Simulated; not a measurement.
# TiTe2: further runs on a relaxed guess

This session takes a relaxed cell of TiTe2 and sets out to see whether it has a gap, which orbitals make up the states near it and how charge is shared, tighten the relaxation and compute its phonons.

Computed with an electronic-structure code (DFT PBE+D3(BJ), scalar-relativistic, plane waves, PAW, unless a step's input says otherwise).

1 further run of the same task is left out (it didn't finish). Runs told in other sessions of the task aren't counted.

### 1 Starting point

It takes space group P-3m1 (No. 164, trigonal). The conventional cell has a = 3.685 Å, b = 3.685 Å, c = 43.641 Å, α = 90.00°, β = 90.00°, γ = 120.00°. Ti (site symmetry 3m) is surrounded by 6 Te at 2.74 to 2.77 Å. Te (site symmetry 3m) is surrounded by 3 Ti at 2.74 Å. Te (site symmetry 3m) has 3 Ti at 2.77 Å in its first shell of neighbours.

As a file:

```cif
data_structure
_symmetry_space_group_name_H-M 'P 1'
_symmetry_Int_Tables_number 1
_cell_length_a 3.6851
_cell_length_b 3.6851
_cell_length_c 43.6411
_cell_angle_alpha 90.000
_cell_angle_beta 90.000
_cell_angle_gamma 120.000
_cell_volume 513.23
loop_
_atom_site_label
_atom_site_type_symbol
_atom_site_fract_x
_atom_site_fract_y
_atom_site_fract_z
_atom_site_occupancy
Ti1 Ti 0.00000 0.00000 0.20118 1
Ti2 Ti 0.00000 0.00000 0.34876 1
Te1 Te 0.66667 0.33333 0.24091 1
Te2 Te 0.33333 0.66667 0.16070 1
Te3 Te 0.33333 0.66667 0.30903 1
Te4 Te 0.66667 0.33333 0.38924 1
```

It is the end of an earlier relaxation with the same method, from a generated guess; it needn't be the stable form of this composition. At a tolerance of 0.05 Å it has layer group p-3m1 (No. 72); it has 1.96 Å²/atom, an uncorrected energy of -0.62 eV/atom over the elements.

It is a sheet, periodic along a and b, with vacuum along c; volumes and pressures of the box carry no meaning, and space groups named for it are those of the box.

### 2 Electronic structure at the relaxed geometry

input.yaml reads:

```yaml
crystal:
  lattice:
    - [3.685061323, 2.887e-07, 0.0]
    - [-1.8425309115, 3.1913565759, 0.0]
    - [0.0, 0.0, 43.64106]
  atoms:
    - { symbol: Ti, position: [0.0, 0.0, 0.20118] }
    - { symbol: Ti, position: [0.0, 0.0, 0.348761] }
    - { symbol: Te, position: [0.6666666667, 0.3333333333, 0.240912] }
    - { symbol: Te, position: [0.3333333333, 0.6666666667, 0.160704] }
    - { symbol: Te, position: [0.3333333333, 0.6666666667, 0.309029] }
    - { symbol: Te, position: [0.6666666667, 0.3333333333, 0.389237] }
  periodic: [true, true, false]
basis:
  ecutwfc: 420
kpoints:
  mp_grid: { grid: [12, 12, 1] }
  band_path:
    path:
      - [0.0, 0.0, 0.0]
      - [0.5, 0.0, 0.0]
      - [0.33333333, 0.33333333, 0.0]
      - [0.0, 0.0, 0.0]
    npoints: 14
hamiltonian:
  xc: pbe
  dispersion: d3bj
scf:
  occupations: { method: gaussian, width: 0.1 }
  n_extra_bands: 15
output:
  forces: true
  stress: true
  eigenvalues: true
  populations: true
  dos: { projected: true, de: 0.02, nscf_kmesh: { grid: [15, 15, 1] } }
  bader: true
  write_density: true
  write_potential: true
  elf: true
  volumetric_format: npy
```

The run is started by

```
$ dft run input.yaml --threads 4 --pin off --max-ram 8192MiB --backend cpu --events-out ev --progress --plain --runs-dir out
```

What it wrote:

```text
Warning: RAYON_NUM_THREADS=4 ignored (pool sized by the plan → 4); use --threads N
scf.n_extra_bands = 15 over 44 filled bands (N_el = 88.0): the run solves 59 bands
Engine: dft, x86_64-unknown-linux-gnu
Pseudopotentials: kind: paw
Pseudopotential: Ti, paw, valence charge 12, recommended cutoff 420 eV (normal), Ti.paw
Pseudopotential: Te, paw, valence charge 16, recommended cutoff 420 eV (normal), Te.paw
Functional definition: PBE
  parameter kappa = 0.804
  parameter beta = 0.06672455060314922
  exchange = pbe_x(kappa = kappa, mu = beta*pi^2/3)
  correlation = pbe_c(beta = beta)
Crystal: 6 atoms, lattice volume = 513.234 Å³
Basis set: ecut = 420 eV, 10069 PW (Γ), exchange–correlation on 50×50×600 points (8 copies of the dense FFT grid, shifted against one another)
Bands: 59, of which v1, the nominal top of the filled ones, is band 44 counted from 1 (43 counted from 0)
Symmetry: 12 space group operations
Space group: P-3m1 (ITA 164), of the structure as read, at distance tolerance 8.0e-5 Å
k-points: 19 of 144
Non-local potential: Ti, projectors of the file, l = 0: 3, l = 1: 2, l = 2: 3, l = 3: 1
Non-local potential: Te, projectors of the file, l = 0: 2, l = 1: 2, l = 2: 2, l = 3: 2
PAW form: soft (Blöchl's): semilocal exchange-correlation on the pseudo side does not see the compensation charge
PAW one-centre angular grid: Ti, 590 points (default); XC on 64 Gauss nodes
PAW one-centre angular grid: Te, 590 points (default); XC on 64 Gauss nodes
Initial density: superposition of atomic densities (neutral atoms: chi_scale 0, normalization atom), corrected by the library's trained network
Initial wavefunctions: pseudopotential atomic-orbital guess
Functional: x = pbe(κ = 0.804, μ = 0.2195149727645171), c = pbe(β = 0.06672455060314922)
SCF iter   1: F=—  HF=-32925.882952 eV  |F-HF|=—  |Δ(HF+E_count)|=         —  Δρ=2.10e-3  dr2=8.27e-2  ethr=1.77e-3  ⟨swp⟩=15.4  Hψ=7276  notcnv=0  defer=22
preconditioner: auto → LDOS  [metal: Δε(μ)=0.045 eV  Ē_g=7.668 eV  σ=0.100 eV  W_gap=0.25  n_scr=70 (ndim 8)  ℏωp=9.3 eV  f_vac=0.683  D(μ)=2.22/eV (n_scr^D=12)  β→1.0]
SCF iter   2: F=—  HF=-32925.896558 eV  |F-HF|=—  |Δ(HF+E_count)|=   1.36e-2  Δρ=3.17e-3  dr2=2.15e-1  ethr=9.39e-5  ⟨swp⟩=3.5  Hψ=2412  notcnv=0  defer=120
SCF iter   3: F=—  HF=-32925.878657 eV  |F-HF|=—  |Δ(HF+E_count)|=   1.79e-2  Δρ=3.18e-4  dr2=2.55e-3  ethr=9.39e-5  ⟨swp⟩=2.6  Hψ=1427  notcnv=0  defer=120
SCF iter   4: F=—  HF=-32925.878364 eV  |F-HF|=—  |Δ(HF+E_count)|=   2.93e-4  Δρ=1.27e-4  dr2=1.78e-4  ethr=2.90e-6  ⟨swp⟩=4.4  Hψ=2279  notcnv=0  defer=120
SCF iter   5: F=—  HF=-32925.878320 eV  |F-HF|=—  |Δ(HF+E_count)|=   4.36e-5  Δρ=2.74e-5  dr2=3.35e-6  ethr=2.02e-7  ⟨swp⟩=3.0  Hψ=2039  notcnv=0  defer=120
SCF iter   6: F=—  HF=-32925.878302 eV  |F-HF|=—  |Δ(HF+E_count)|=   1.83e-5  Δρ=8.49e-6  dr2=6.50e-7  ethr=3.81e-9  ⟨swp⟩=3.8  Hψ=2342  notcnv=0  defer=96
SCF iter   7: F=-32925.878303 eV  HF=-32925.878302 eV  |F-HF|=1.50e-7  |Δ(HF+E_count)|=   4.65e-7  Δρ=2.45e-6  dr2=4.33e-8  ethr=1.14e-10  ⟨swp⟩=28.7  Hψ=12413  notcnv=0
SCF 1 converged in 7 iterations: F = -32925.878303 eV  dr2 = 4.33e-8
NSCF: frozen V_eff on 43 k-points
NSCF: frozen V_eff on 27 k-points
WARN: The input density's exchange-correlation potential varies sharply where the density is thin. Do not read a vacuum level from v_tot or v_xc, or from such a field of the output density. On a cell that repeats whose density bears no net charge and no dipole along the vacuum's axis use v_es (v_loc + v_h of the components); under efield.dipole_correction with no amplitude use v_es + v_field, which holds any external_charges[].barrier, or the levels of the report's work_function block, which leave it out; under a non-zero efield.amplitude the vacuum is tilted and has no level; on a cell that repeats and bears such a dipole with no correction it is tilted too, and efield.dipole_correction with no amplitude gives each side of its ramp a level where efield: is served; in a cell that repeats whose density bears a net charge (total_charge, or a fill off its count) it is curved and has none; of a slab under crystal.periodic whose density bears no net charge use v_es, which has a level on each side, short of where the two are joined; of another it falls or rises all the way out and has none; of a slab beside external_charges read slab_vacuum_level instead, which it has where they leave it neutral. The grid or the basis barely resolves most such structure, and the values can differ between equally converged runs; as a rule a tighter scf.convergence.dr2_threshold does not remove it. Where the density itself ripples (under the LDA too) a higher basis.ecutwfc lessens it. The files hold the spikes' plane waves up to the density's cutoff. Files: v_tot and the like, and their columns of v_z.tsv (output.write_potential); v_xc and the like, and their columns of v_comp_z.tsv (output.write_potential_components); where files of the output density stand in their place, no point of their own thin density is over the threshold below, and this is of outcome.potential() and, of a run that writes arrays (npy), the arrays of these names. Measured: with its Gaussian average of σ = 0.25 Å subtracted twice, the exchange-correlation potential is over 0.1 eV at 92 of the grid points where the equally averaged density (valence and model cores) is under 1e-3 e/Å³, and 0.135 eV at the most among them, at an averaged density of 3.3e-9 e/Å³. See output.write_potential in the manual, Limitations
SCF converged after 7 iterations
Free energy (F): -32925.878303 eV
Harris-Foulkes:  -32925.878302 eV  (|F-HF|=1.50e-7)
Internal energy: -32925.866643 eV  (E = F + TS)
E sigma→0 (E₀):  -32925.872473 eV
Entropy (-TS):   -0.011660 eV (-1.943 meV/atom)
Fermi energy:    -4.822769 eV
--- Per-component energies (eV) ---
  E_band       = -2663.032833
  E_kinetic    = 1268.744535
  E_local      = -409896.002106  (includes V_loc(G=0)·N_el)
  E_nonlocal   = -1223.839165
  E_hartree    = 204856.814455
  E_xc         = -693.964637
  E_vxc        = -663.007886  (∫ρ·V_xc dr)
  E_paw        = -20745.294410  (= ΣΔE_a)
  E_vpaw       = -1862.524982  (= ΣTr[D̂ρ^β])
  E_aug_tail   = -0.000478  (compensation charges beyond the density's cutoff)
  E_ewald      = 193510.293235
  E_disp       = -2.618071  (pairwise vdW)
  E_smearing   = -0.011660  (= −TS)
  E_closure    = 0.000000  (closes the sum)
  Σ components = -32925.878303   (vs F -32925.878303, Δ=0.00e0)
--- Forces (eV/Å), atoms counted from 1 ---
  atom   1  Ti     0.00000000    -0.00000000    -0.00082814
  atom   2  Ti    -0.00000000     0.00000000     0.00082814
  atom   3  Te     0.00000000    -0.00000000     0.00051901
  atom   4  Te    -0.00000000     0.00000000     0.00049860
  atom   5  Te    -0.00000000     0.00000000    -0.00051901
  atom   6  Te     0.00000000    -0.00000000    -0.00049860
  max |Σ_I F_I| component: 2.31e-18 eV/Å
--- 2D stress c σ (N/m, compression-positive) ---
        0.001720       0.000000       0.000000
        0.000000       0.001720       0.000000
        0.000000       0.000000       0.000000
  P = ½ c Tr σ = 0.0017 N/m
--- Band table (eV; the first three rows and the last of 19) ---
  k-point 0: bands = ["-62.1787", "-62.1787", "-41.4128", "-41.4128", "-41.4107", "-41.4107", "-41.3836", "-41.3836", "-41.3813", "-41.3813", "-41.3714", "-41.3700", "-41.2518", "-41.2518", "-41.2518", "-41.2518", "-41.2005", "-41.2005", "-41.2005", "-41.2005", "-41.1795", "-41.1795", "-38.4292", "-38.4292", "-38.4292", "-38.4292", "-38.4130", "-38.4130", "-17.3840", "-16.9512", "-16.4195", "-16.0538", "-9.9283", "-8.7993", "-7.0117", "-6.2730", "-6.2730", "-6.2258", "-6.2258", "-5.5030", "-4.4654", "-4.3435", "-4.3435", "-4.3371", "-4.3371", "-3.8137", "-3.6747", "-3.6747", "-3.4735", "-3.4735", "-1.4671 (-1.4671°)", "-1.4671 (-1.4671°)", "-1.2156 (-1.2156°)", "-1.2156 (-1.2156°)", "-0.5602 (-0.5632°)", "-0.4951 (-0.4994°)", "0.6130", "0.6495", "0.8176"]
  k-point 1: bands = ["-62.1785", "-62.1785", "-41.4128", "-41.4120", "-41.4108", "-41.4099", "-41.3839", "-41.3837", "-41.3817", "-41.3813", "-41.3708", "-41.3696", "-41.2518", "-41.2518", "-41.2510", "-41.2510", "-41.2009", "-41.2009", "-41.2007", "-41.2007", "-41.1791", "-41.1791", "-38.4332", "-38.4332", "-38.4300", "-38.4300", "-38.4114", "-38.4114", "-17.3018", "-16.8696", "-16.3572", "-16.0017", "-9.8363", "-8.7192", "-7.1833", "-6.5437", "-6.2712", "-6.2104", "-6.1588", "-5.4060", "-4.8955", "-4.7839", "-4.6079", "-4.5454", "-4.4422", "-4.1503", "-3.5921", "-3.5070", "-3.3326", "-3.2944", "-1.9155", "-1.6821 (-1.6821°)", "-1.5985 (-1.5985°)", "-1.3084 (-1.3084°)", "-0.4301 (-0.4335°)", "-0.3792 (-0.3837°)", "0.7374", "0.7732", "1.3399"]
  k-point 2: bands = ["-62.1778", "-62.1778", "-41.4129", "-41.4110", "-41.4101", "-41.4077", "-41.3849", "-41.3841", "-41.3826", "-41.3812", "-41.3694", "-41.3685", "-41.2519", "-41.2519", "-41.2487", "-41.2487", "-41.2019", "-41.2019", "-41.2010", "-41.2010", "-41.1780", "-41.1780", "-38.4442", "-38.4442", "-38.4321", "-38.4321", "-38.4071", "-38.4071", "-17.0623", "-16.6331", "-16.1773", "-15.8535", "-9.5730", "-8.5038", "-7.5729", "-7.0832", "-6.2866", "-6.1895", "-6.1750", "-6.1262", "-5.9089", "-5.3058", "-5.0198", "-4.9024", "-4.5302", "-4.3135", "-3.6270", "-3.3630", "-3.2330", "-3.1876", "-2.4246", "-2.1837", "-1.8142", "-1.4787 (-1.4787°)", "-0.1114 (-0.1150°)", "-0.0791 (-0.0833°)", "1.0556", "1.0638", "1.4428"]
  k-point 18: bands = ["-62.1744", "-62.1744", "-41.4091", "-41.4061", "-41.4048", "-41.4048", "-41.3866", "-41.3865", "-41.3865", "-41.3813", "-41.3637", "-41.3637", "-41.2462", "-41.2462", "-41.2437", "-41.2437", "-41.2056", "-41.2056", "-41.2036", "-41.2036", "-41.1729", "-41.1729", "-38.4697", "-38.4697", "-38.4687", "-38.4687", "-38.3865", "-38.3865", "-15.2326", "-15.2326", "-14.9936", "-14.9936", "-9.1003", "-8.9563", "-8.9563", "-8.6947", "-8.5143", "-8.5143", "-7.9161", "-7.4938", "-7.0319", "-7.0319", "-6.6971", "-6.6971", "-3.6907", "-3.6907", "-3.6279", "-3.6226", "-3.4178", "-3.4178", "-2.4895", "-2.4895", "-1.9677", "-1.9677", "-0.5189", "0.8152", "1.1696", "1.1696", "2.0336"]
  ° read free of the cell's end (the report's vacuum.weakly_bound_levels)
--- Löwdin populations: 6 sites ---
  site symbol       q [e]
     0     Ti     11.5124
     1     Ti     11.5124
     2     Te     16.1410
     3     Te     16.1473
     4     Te     16.1410
     5     Te     16.1473
  spilling = 0.004530 (of n_electrons = 88.000000)
--- Bader charges: 6 sites ---
  site symbol  charge [e]  shift [e]
     0     Ti      1.3460     0.0028
     1     Ti      1.3460     0.0028
     2     Te     -0.6738     0.0013
     3     Te     -0.6723     0.0015
     4     Te     -0.6738     0.0013
     5     Te     -0.6723     0.0015
  estimated error of the sums over rays = 5.4e-4 e
```

Wall time 50 s (4 threads of Intel Xeon Platinum 8259CL at 2.50GHz (Skylake/Cascade Lake), shared host); peak memory 1.5 GiB.

Per atom:

| atom | Löwdin electrons | Bader charge (e) | Bader volume (Å³) |
| --- | --- | --- | --- |
| Ti1 | 11.51 | +1.35 | 11.2 |
| Ti2 | 11.51 | +1.35 | 11.2 |
| Te3 | 16.14 | -0.67 | 32.4 |
| Te4 | 16.15 | -0.67 | 39.0 |
| Te5 | 16.14 | -0.67 | 32.4 |
| Te6 | 16.15 | -0.67 | 39.0 |

The Löwdin counts miss 0.40 of the 88 electrons, which the atomic orbitals do not span, so they are no charges.

From bands.tsv, the levels nearest the Fermi level at the path's corners, in eV from the Fermi level:

```
point  band 41  band 42  band 43  band 44  band 45  band 46  band 47  band 48
    Γ     0.36     0.48     0.48     0.49     0.49     1.01     1.15     1.15
    M    -1.70    -1.42    -0.77    -0.47    -0.27    -0.07     1.33     1.33
    K    -2.21    -2.21    -1.87    -1.87     1.13     1.13     1.20     1.20
    Γ     0.36     0.48     0.48     0.49     0.49     1.01     1.15     1.15
```

Counts of states by energy window (eV from the Fermi level), total and by projection:

| from | to | total | Ti 3d | Te 5p |
| --- | --- | --- | --- | --- |
| -5 | -4 | 3.86 | 0.40 | 3.03 |
| -4 | -3 | 4.02 | 0.55 | 3.03 |
| -3 | -2 | 5.80 | 1.39 | 4.09 |
| -2 | -1 | 7.24 | 2.21 | 4.71 |
| -1 | 0 | 2.72 | 0.97 | 1.64 |
| 0 | 1 | 3.93 | 3.08 | 0.69 |
| 1 | 2 | 8.16 | 6.22 | 1.71 |
| 2 | 3 | 5.34 | 2.93 | 1.85 |
| 3 | 4 | 2.60 | 1.26 | 1.12 |
| 4 | 5 | 2.02 | 0.06 | 0.14 |

The solved bands begin to run out at 5.4 eV, so nothing above is shown.

A further 64 or so states lie below the table's range.

Density in a lattice plane of the grid's cell (edges 3.69 and 43.64 Å, at 0.000 of the third edge), which holds Ti.

Values in e/Å³, 12 rows by 6 columns:
```
0.00 0.00 0.00 0.00 0.00 0.00
0.00 0.00 0.00 0.00 0.00 0.00
0.00 0.00 0.00 0.00 0.00 0.00
0.00 0.00 0.00 0.00 0.00 0.00
0.00 0.00 0.00 0.00 0.00 0.00
0.00 0.00 0.00 0.00 0.00 0.00
0.02 0.03 0.07 0.10 0.07 0.03
2.23 0.59 0.21 0.21 0.21 0.59
0.07 0.11 0.26 0.38 0.25 0.11
0.12 0.17 0.32 0.44 0.32 0.17
0.00 0.00 0.00 0.00 0.00 0.00
0.00 0.00 0.00 0.00 0.00 0.00
```
Columns run along the first of these edges and rows up along the second, over one cell in 6 and 12 even steps from the bottom left corner. Atoms in the plane (fractional): Ti at (0.00, 0.20), Ti at (0.00, 0.35).

ELF in the same plane.

Ten even steps from ' ' (0.00) to '@' (0.62):
```
            
            
            
            
            
            
            
            
            
            
            
..==@@@@@@==
  @@..==..@@
..==@@@@@@==
..==@@@@@@==
  @@..==..@@
..==@@@@@@==
            
            
            
```
Columns run along the first of these edges and rows up along the second, over one cell in 6 and 20 even steps from the bottom left corner. Atoms in the plane (fractional): Ti at (0.00, 0.20), Ti at (0.00, 0.35).

Both are smooth fields of the valence electrons: close to the nuclei they are not physical.

The highest ELF values outside the cores: 0.85 beside Te, off the lines to its neighbours, 1.4 Å from Te; 0.68 on the Te–Ti line, 1.3 Å from Te.

### 3 Changed: xc revpbe, accuracy high, ecutwfc left out

input.yaml reads:

```yaml
crystal:
  lattice:
    - [3.685061323, 2.887e-07, 0.0]
    - [-1.8425309115, 3.1913565759, 0.0]
    - [0.0, 0.0, 43.64106]
  atoms:
    - { symbol: Ti, position: [0.0, 0.0, 0.20118] }
    - { symbol: Ti, position: [0.0, 0.0, 0.348761] }
    - { symbol: Te, position: [0.6666666667, 0.3333333333, 0.240912] }
    - { symbol: Te, position: [0.3333333333, 0.6666666667, 0.160704] }
    - { symbol: Te, position: [0.3333333333, 0.6666666667, 0.309029] }
    - { symbol: Te, position: [0.6666666667, 0.3333333333, 0.389237] }
  periodic: [true, true, false]
kpoints:
  mp_grid: { grid: [12, 12, 1] }
hamiltonian:
  xc: revpbe
  dispersion: d3bj
scf:
  occupations: { method: gaussian, width: 0.1 }
output:
  forces: true
  eigenvalues: true
  stress: true
accuracy: high
```

The run is started by

```
$ dft run input.yaml --threads 4 --pin off --max-ram 8192MiB --backend cpu --events-out ev --progress --plain --runs-dir out
```

What it wrote, shortened:

```text
Warning: RAYON_NUM_THREADS=4 ignored (pool sized by the plan → 4); use --threads N
[...]
[... 3 set-up lines as earlier in the session ...]
Functional definition: revPBE
[...]
Crystal: 6 atoms, lattice volume = 513.234 Å³
[...]
  atom   4  Te    -0.00000000     0.00000000    -0.00252978
  atom   5  Te    -0.00000000     0.00000000    -0.08041589
  atom   6  Te     0.00000000    -0.00000000     0.00252978
[...]
--- 2D stress c σ (N/m, compression-positive) ---
       -1.255951       0.000000       0.000000
        0.000000      -1.255951       0.000000
        0.000000       0.000000       0.000000
  P = ½ c Tr σ = -1.2560 N/m
--- Band table (eV; the first three rows and the last of 19) ---
[...]
  ° read free of the cell's end (the report's vacuum.weakly_bound_levels)
```

Run time: 12 s. Hardware: 4 threads of Intel Xeon Platinum 8259CL at 2.50GHz (Skylake/Cascade Lake), shared host; peak memory 1.4 GiB.

| run | ending | energy change | gap (eV) | force (eV/Å) | cycles | time |
| --- | --- | --- | --- | --- | --- | --- |
| step 2 | converged | - | 0.00 | 0.00 | 7 | 50 s |
| variant | converged | not comparable | 0.00 | 0.08 | 11 | 12 s |

A change of functional puts the total energy on another scale; the largest force goes from 0.00 to 0.08 eV/Å. The accuracy level changed too.

(Continued in part 2 of 3.)
